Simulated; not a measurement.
# Ti3W2C5: from a guess to a relaxed structure

The task: take a trial cell of Ti3W2C5 to zero force and stress.

Computed with an electronic-structure code (DFT PBE, scalar-relativistic, plane waves, PAW, unless a step's input says otherwise).

1 further run of the same task is left out (it didn't finish). Runs told in other sessions of the task aren't counted.

## Step 1: The starting structure

It takes space group I4/mmm (No. 139, tetragonal). The conventional cell has a = 3.421 Å, b = 3.421 Å, c = 24.189 Å, α = 90.00°, β = 90.00°, γ = 90.00°. Around Ti (site symmetry 4mm) lie 6 C at 2.42 Å. Ti (site symmetry 4/mmm) is surrounded by 6 C at 2.42 Å. W (site symmetry 4mm) is surrounded by 6 C at 2.42 Å. C (site symmetry 4mm) is surrounded by 2 Ti at 2.42 Å and 4 W at 2.42 Å. Around C (site symmetry 4/mmm) lie 2 W at 2.42 Å and 4 Ti at 2.42 Å. Around C (site symmetry 4mm) lie 1 W at 2.42 Å and 5 Ti at 2.42 Å.

Coordinates:

```cif
data_structure
_symmetry_space_group_name_H-M 'P 1'
_symmetry_Int_Tables_number 1
_cell_length_a 12.3338
_cell_length_b 12.3338
_cell_length_c 12.3338
_cell_angle_alpha 164.058
_cell_angle_beta 164.058
_cell_angle_gamma 22.620
_cell_volume 141.52
loop_
_atom_site_label
_atom_site_type_symbol
_atom_site_fract_x
_atom_site_fract_y
_atom_site_fract_z
_atom_site_occupancy
Ti1 Ti 0.80000 0.80000 0.00000 1
Ti2 Ti 0.00000 0.00000 0.00000 1
Ti3 Ti 0.20000 0.20000 0.00000 1
W1 W 0.40000 0.40000 0.00000 1
W2 W 0.60000 0.60000 0.00000 1
C1 C 0.90000 0.90000 0.00000 1
C2 C 0.50000 0.50000 0.00000 1
C3 C 0.10000 0.10000 0.00000 1
C4 C 0.70000 0.70000 0.00000 1
C5 C 0.30000 0.30000 0.00000 1
```

The start is an ordering of an alloy on its end members' structure types: elements ordered on the sites of the TiC type, W/Ti on Ti (I4/mmm, No. 139).

## Step 2: A first look at the guess

Input file input.yaml:

```yaml
crystal:
  lattice:
    - [-1.71038788, 1.71038788, 12.09426865]
    - [1.71038788, -1.71038788, 12.09426865]
    - [1.71038788, 1.71038788, -12.09426865]
  atoms:
    - { symbol: Ti, position: [0.8, 0.8, 0.0] }
    - { symbol: Ti, position: [0.0, 0.0, 0.0] }
    - { symbol: Ti, position: [0.2, 0.2, 0.0] }
    - { symbol: W, position: [0.4, 0.4, 0.0] }
    - { symbol: W, position: [0.6, 0.6, 0.0] }
    - { symbol: C, position: [0.9, 0.9, 0.0] }
    - { symbol: C, position: [0.5, 0.5, 0.0] }
    - { symbol: C, position: [0.1, 0.1, 0.0] }
    - { symbol: C, position: [0.7, 0.7, 0.0] }
    - { symbol: C, position: [0.3, 0.3, 0.0] }
basis:
  ecutwfc: 420
kpoints:
  mp_grid: { grid: [8, 8, 8] }
hamiltonian:
  xc: pbe
scf:
  occupations: { method: gaussian, width: 0.1 }
  lower_state_search: "off"
output:
  forces: true
  stress: true
  eigenvalues: true
```

Command:

```
$ dft run input.yaml --threads 4 --pin off --max-ram 8192MiB --backend cpu --events-out ev --progress --plain --runs-dir out
```

The program printed (excerpt; [...] marks lines left out):

```text
[...]
SCF converged after 8 iterations
Free energy (F): -29520.337537 eV
[...]
E sigma→0 (E₀):  -29520.317985 eV
Entropy (-TS):   -0.039104 eV (-3.910 meV/atom)
Fermi energy:    12.103069 eV
[...]
--- Forces (eV/Å), atoms counted from 1 ---
  atom   1  Ti     0.00000000     0.00000000    -0.15644361
  atom   2  Ti     0.00000000     0.00000000     0.00000000
  atom   3  Ti    -0.00000000    -0.00000000     0.15644361
  atom   4  W      0.00000000     0.00000000     0.06766724
  atom   5  W     -0.00000000    -0.00000000    -0.06766724
  atom   6  C      0.00000000    -0.00000000    -0.00381200
  atom   7  C     -0.00000000     0.00000000     0.00000000
  atom   8  C      0.00000000    -0.00000000     0.00381200
[...]
--- Stress (GPa, compression-positive) ---
      -48.352553       0.000000      -0.000000
        0.000000     -48.352553       0.000000
        0.000000      -0.000000     -50.648666
  P = ⅓ Tr σ = -49.1179 GPa (-491.179 kbar)
--- Band table (eV; the first three rows and the last of 59) ---
[...]
```

Run time: 8.9 s. Hardware: 4 threads of Arm Neoverse V1, shared host; peak memory 0.7 GiB.

Read-out: pressure -49.1 GPa, largest force 0.69 eV/Å, gap on this mesh none (metal). A cheap, loose relaxation comes first.

[end of part 1 of 4]
